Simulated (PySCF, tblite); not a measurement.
# C3H7BBrN: geometry, infrared bands and NMR shifts

What infrared bands and NMR shifts should C3H7BBrN (`CC#[N+][B@@H-](C)Br`) show?

Programs: tblite 0.8.0 and PySCF 2.14.0, with density-fitted response routines of our own. Each step states its level of theory. These are calculated values for one molecule in the gas phase, unless marked as measured. Atoms count from 0, in the outputs and in this text.

### 1 Starting geometry

13 atoms, charge 0, multiplicity 1; geometry from: force field or distance geometry start.

Bonds of the start (Å): C0–C1 1.48, C1–N2 1.14, N2–B3 1.50, B3–C4 1.62, B3–Br5 2.01, C0–H6 1.11, C0–H7 1.10, C0–H8 1.11, B3–H9 1.18, C4–H10 1.10, C4–H11 1.11, C4–H12 1.11.

### 2 Optimising the geometry with GFN2-xTB

Job settings and geometry (Å):

```
{"job": {"kind": "relax", "xc": "GFN2-xTB", "basis": "xTB"}, "charge": 0, "multiplicity": 1}
C      2.747100    -0.148000     0.347000
C      1.317900     0.080900     0.045000
N      0.211800     0.248100    -0.173500
B     -1.237600     0.484100    -0.483000
C     -2.135700    -0.505400     0.425100
Br    -1.714800     2.390200    -0.076700
H      3.190700     0.799300     0.719200
H      3.268300    -0.459200    -0.572500
H      2.841800    -0.939000     1.121100
H     -1.442500     0.258000    -1.624400
H     -1.958500    -0.309200     1.494000
H     -1.880000    -1.562400     0.192700
H     -3.213100    -0.336700     0.199900
```

Command:

```sh
$ OMP_NUM_THREADS=1 python probes_run.py task.json out
```

This one command runs all jobs of the session in turn.

What it wrote:

```text
step      E/eV     max force
  0    -496.29798    2.837
  1    -496.24019    5.390
  2    -496.38751    0.648
  3    -496.40640    0.442
  4    -496.42358    0.706
  5    -496.43822    0.509
  6    -496.45225    0.281
  7    -496.46143    0.241
  8    -496.46658    0.215
  9    -496.47003    0.142
 10    -496.47236    0.110
 11    -496.47414    0.116
 12    -496.47556    0.129
 13    -496.47698    0.105
 14    -496.47829    0.092
 15    -496.47925    0.092
 16    -496.48003    0.104
 17    -496.48080    0.094
 18    -496.48149    0.065
 19    -496.48203    0.068
 20    -496.48254    0.073
 21    -496.48316    0.096
 22    -496.48398    0.105
 23    -496.48478    0.086
 24    -496.48540    0.062
 25    -496.48591    0.066
 26    -496.48656    0.074
 27    -496.48736    0.092
 28    -496.48815    0.098
 29    -496.48878    0.088
 30    -496.48929    0.070
 31    -496.48979    0.062
 32    -496.49023    0.051
 33    -496.49054    0.052
 34    -496.49082    0.053
 35    -496.49115    0.052
 36    -496.49148    0.052
 37    -496.49172    0.037
 38    -496.49187    0.035
 39    -496.49200    0.034
 40    -496.49214    0.033
 41    -496.49223    0.024
 42    -496.49227    0.015
 43    -496.49230    0.014
 44    -496.49233    0.017
 45    -496.49239    0.027
 46    -496.49245    0.028
 47    -496.49250    0.022
 48    -496.49254    0.017
 49    -496.49257    0.017
 50    -496.49262    0.023
 51    -496.49268    0.025
 52    -496.49274    0.023
 53    -496.49280    0.023
 54    -496.49288    0.028
 55    -496.49299    0.031
 56    -496.49310    0.028
 57    -496.49317    0.019
 58    -496.49321    0.019
 59    -496.49327    0.026
 60    -496.49335    0.029
 61    -496.49347    0.030
 62    -496.49357    0.024
 63    -496.49363    0.016
 64    -496.49368    0.018
 65    -496.49372    0.018
 66    -496.49375    0.012
 67    -496.49376    0.004
```

Step by step: (not every step is listed) (the energy doesn't fall at every step)

| step | energy from step 0 (eV) | largest force (eV/Å) |
| --- | --- | --- |
| 0 | 0.0000 | 2.8370 |
| 1 | 0.0578 | 5.3902 |
| 2 | -0.0895 | 0.6479 |
| 3 | -0.1084 | 0.4416 |
| 4 | -0.1256 | 0.7056 |
| 5 | -0.1402 | 0.5091 |
| 6 | -0.1543 | 0.2807 |
| 7 | -0.1635 | 0.2410 |
| 8 | -0.1686 | 0.2151 |
| 13 | -0.1790 | 0.1047 |
| 18 | -0.1835 | 0.0650 |
| 23 | -0.1868 | 0.0862 |
| 28 | -0.1902 | 0.0976 |
| 33 | -0.1926 | 0.0520 |
| 38 | -0.1939 | 0.0350 |
| 43 | -0.1943 | 0.0145 |
| 48 | -0.1946 | 0.0166 |
| 53 | -0.1948 | 0.0228 |
| 58 | -0.1952 | 0.0188 |
| 62 | -0.1956 | 0.0238 |
| 63 | -0.1957 | 0.0162 |
| 64 | -0.1957 | 0.0180 |
| 65 | -0.1957 | 0.0177 |
| 66 | -0.1958 | 0.0116 |
| 67 | -0.1958 | 0.0042 |

Close pairs (by a distance rule), those that changed most:

| bond | before (Å) | after (Å) | change (Å) |
| --- | --- | --- | --- |
| C0–C1 | 1.479 | 1.423 | -0.056 |
| C4–H12 | 1.114 | 1.088 | -0.026 |
| C4–H11 | 1.112 | 1.089 | -0.023 |
| C0–H8 | 1.111 | 1.090 | -0.020 |
| C0–H6 | 1.110 | 1.091 | -0.019 |
| B3–Br5 | 2.006 | 2.024 | +0.017 |
| N2–B3 | 1.501 | 1.486 | -0.015 |
| C4–H10 | 1.101 | 1.089 | -0.012 |

The final coordinates are the input of the step that follows.

### 3 Infrared spectrum with GFN2-xTB

Job settings and geometry (Å):

```
{"job": {"kind": "ir", "xc": "GFN2-xTB", "basis": "xTB"}, "charge": 0, "multiplicity": 1}
C      2.667961    -0.094533     0.360249
C      1.296899     0.019889    -0.001742
N      0.191657     0.126706    -0.296983
B     -1.243570     0.423604    -0.540093
C     -2.124491    -0.524655     0.435794
Br    -1.363291     2.373706    -0.013009
H      3.019520     0.869513     0.731244
H      3.259318    -0.383096    -0.509169
H      2.782859    -0.845313     1.142671
H     -1.446539     0.297824    -1.702792
H     -1.864606    -0.393201     1.485622
H     -1.997990    -1.578099     0.190221
H     -3.182113    -0.291858     0.331909
```

What it wrote:

```text
mode    cm-1     km/mol
  1      38.2      0.10
  2      62.4      5.58
  3      86.9      2.98
  4     165.9      0.39
  5     210.6      2.57
  6     255.8      3.65
  7     303.8      1.04
  8     362.2      6.29
  9     398.0      3.67
 10     483.6      4.52
 11     643.4      0.27
 12     846.0      6.08
 13     900.8     11.18
 14     935.5     40.43
 15     982.6     55.49
 16     992.5     15.36
 17    1006.5     44.99
 18    1055.6     56.15
 19    1067.8     95.24
 20    1363.3     50.17
 21    1393.2      4.54
 22    1396.7     18.70
 23    1397.2     17.22
 24    1512.2      0.45
 25    1514.1      2.63
 26    2386.1     11.17
 27    2493.9     94.21
 28    3000.3      1.59
 29    3005.7      0.20
 30    3007.9     69.37
 31    3009.4      0.52
 32    3013.9     25.37
 33    3035.3     24.13
```

The strongest bands and the atoms that carry them (share of the mass-weighted mode):

| cm⁻¹ | km/mol | atoms |
| --- | --- | --- |
| 936 | 40.4 | B3 44 %, C4 24 %, H10 21 % |
| 983 | 55.5 | H6 27 %, H7 20 %, H9 18 %, C0 14 % |
| 1006 | 45.0 | H9 46 %, H7 16 %, B3 10 % |
| 1056 | 56.1 | H9 56 %, B3 16 % |
| 1068 | 95.2 | N2 32 %, C0 28 %, C1 14 % |
| 1363 | 50.2 | H6 27 %, C0 25 %, H8 23 %, H7 23 % |
| 2494 | 94.2 | H9 92 % |
| 3008 | 69.4 | H10 55 %, H11 36 % |

### 4 NMR shieldings: PBE0/pcSseg-1

The job, as its differences from that of step 3:

```diff
@@ -1,2 +1,2 @@
-{"job": {"kind": "ir", "xc": "GFN2-xTB", "basis": "xTB"}, "charge": 0, "multiplicity": 1}
+{"job": {"kind": "nmr", "xc": "PBE0", "basis": "pcSseg-1"}, "charge": 0, "multiplicity": 1}
 C      2.667961    -0.094533     0.360249
```

Level: GIAO PBE0/pcSseg-1 NMR shielding, non-relativistic, gas phase.

What it wrote:

```text
coarse grid: 50480 points
cycle   1  E = -2771.3966618805  dE = -5.350e-01  |g| = 8.132e-01  |ddm| = 3.198e+00
cycle   2  E = -2771.2585071789  dE =  1.382e-01  |g| = 9.829e-01  |ddm| = 1.210e+00
cycle   3  E = -2771.4355115260  dE = -1.770e-01  |g| = 4.448e-01  |ddm| = 8.925e-01
cycle   4  E = -2771.4749976642  dE = -3.949e-02  |g| = 1.056e-01  |ddm| = 2.728e-01
cycle   5  E = -2771.4774029603  dE = -2.405e-03  |g| = 2.041e-02  |ddm| = 8.235e-02
cycle   6  E = -2771.4774928725  dE = -8.991e-05  |g| = 3.052e-03  |ddm| = 1.766e-02
cycle   7  E = -2771.4774944034  dE = -1.531e-06  |g| = 1.328e-03  |ddm| = 3.522e-03
final grid: 106504 points
cycle   8  E = -2771.4774832043  dE =  4.501e-07  |g| = 1.921e-03  |ddm| = 2.892e-03
cycle   9  E = -2771.4774808523  dE =  2.352e-06  |g| = 3.749e-03  |ddm| = 4.278e-03
cycle  10  E = -2771.4774840849  dE = -3.233e-06  |g| = 6.625e-04  |ddm| = 2.591e-03
cycle  11  E = -2771.4774841813  dE = -9.638e-08  |g| = 3.738e-05  |ddm| = 4.627e-04
cycle  12  E = -2771.4774841816  dE = -2.660e-10  |g| = 3.685e-06  |ddm| = 4.006e-05
converged SCF energy = -2771.4774841816

GIAO shielding tensors (ppm)
atom      isotropic    diamagn.    paramagn.     s11        s22        s33       span
  0 C      185.026     248.811     -63.784    176.422    177.620    201.037     24.615
  1 C       62.852     272.574    -209.722    -21.475    -18.261    228.293    249.768
  2 N       33.955     332.087    -298.132   -128.519   -117.955    348.338    476.857
  3 B      119.848     185.496     -65.648    106.764    122.172    130.607     23.842
  4 C      175.309     249.972     -74.663    164.585    171.994    189.348     24.762
  5 Br    2553.634    3124.975    -571.342   2164.106   2584.665   2912.131    748.025
  6 H       29.120      26.683       2.437     24.079     27.628     35.653     11.573
  7 H       29.256      26.226       3.030     24.194     26.802     36.771     12.577
  8 H       29.230      27.481       1.750     24.114     27.125     36.451     12.337
  9 H       28.521      29.208      -0.687     25.638     27.165     32.762      7.124
 10 H       31.582      31.599      -0.017     28.263     30.471     36.011      7.749
 11 H       31.643      31.155       0.487     27.363     28.501     39.065     11.702
 12 H       31.141      29.059       2.082     26.594     29.200     37.629     11.034
```

It took 31 s on 1 thread of Arm Neoverse N1, shared host; peak memory 0.81 GiB.

The references, computed at this level on geometries of the same kind, shield at (ppm): 1H TMS 31.72, 13C TMS 186.9, 15N NH3 267.7, 11B BF3·OEt2 100.1, 79Br HBr 2622. Their shielding less the atom's gives the shift. The references are single molecules in the gas phase, so shifts against H2O, NH3, PH3, H3PO4 or CFCl3 are not on the usual liquid scales and can be off by tens of ppm. Atoms listed in one row are averaged.

| atoms | environment | σ (ppm) | δ (ppm) | δ scaled to CDCl3 |
| --- | --- | --- | --- | --- |
| C1 | nitrilium-type carbon | 62.9 | 124.1 | 119.2 |
| C4 | methyl carbon bonded to B | 175.3 | 11.6 | 9.4 |
| C0 | methyl carbon α to a nitrile | 185.0 | 1.9 | -0.1 |
| H9 | hydrogen on a boron bonded to C, Br, N | 28.52 | 3.20 | – |
| H6, H7, H8 | hydrogen on a methyl carbon α to a nitrile | 29.20 | 2.52 | 2.48 |
| H10, H11, H12 | hydrogen on a methyl carbon bonded to B | 31.46 | 0.26 | 0.35 |
| N2 | donor nitrogen of a Lewis adduct | 34.0 | 233.8 | – |
| B3 | boron bonded to C, Br, N, H | 119.8 | -19.8 | – |
| Br5 | bromine bonded to B | 2554 | 68 | – |

The scaled column applies a straight-line fit of computed shieldings to shifts measured in CDCl3, with any fitted terms for Cl, Br or S neighbours (root-mean-square error 0.16 ppm for H, 1.9 ppm for C).

The run also stored atomic charges by several schemes (e):

| atoms | Mulliken | IAO | Hirshfeld | ESP fit |
| --- | --- | --- | --- | --- |
| C0 | -0.18 | -0.46 | -0.06 | -0.58 |
| C1 | 0.21 | 0.26 | 0.19 | 0.47 |
| N2 | -0.29 | 0.02 | 0.00 | -0.21 |
| B3 | 0.25 | -0.10 | 0.02 | 0.18 |
| C4 | -0.46 | -0.55 | -0.21 | -0.34 |
| Br5 | -0.39 | -0.22 | -0.21 | -0.32 |

Mayer bond orders: C0–C1 1.06, C1–N2 2.63, N2–B3 0.69, B3–C4 0.98, B3–Br5 0.86.

### 5 Outcome

```
                                                              quantity                 value
                             strongest single infrared mode (GFN2-xTB)  1068 cm⁻¹, 95 km/mol
                                          zero-point energy (GFN2-xTB)         60.5 kcal/mol
                                13C shifts against TMS (PBE0/pcSseg-1)  124.1, 11.6, 1.9 ppm
1H shifts against TMS (PBE0/pcSseg-1, means over atoms taken as alike)  3.20, 2.52, 0.26 ppm
                                15N shifts against NH3 (PBE0/pcSseg-1)             233.8 ppm
                           11B shifts against BF3·OEt2 (PBE0/pcSseg-1)             -19.8 ppm
                               79Br shifts against HBr (PBE0/pcSseg-1)                68 ppm
```

What this shows: Relaxing lowered the energy by 0.196 eV in 67 steps; the close pair that moved most is C0–C1, from 1.479 to 1.423 Å. All 33 modes are real, so the xTB geometry is a minimum. The strongest single mode, at 1068 cm⁻¹, is carried by N2, C0, C1. Unscaled tight-binding wavenumbers are off by several per cent, some by more. Its intensities can rank the bands wrongly. At PBE0/pcSseg-1: The largest span, 748 ppm, is at Br5, where the paramagnetic term is -571 ppm. Spin-orbit coupling is left out, which matters for shieldings and couplings at and beside the heavy atoms.
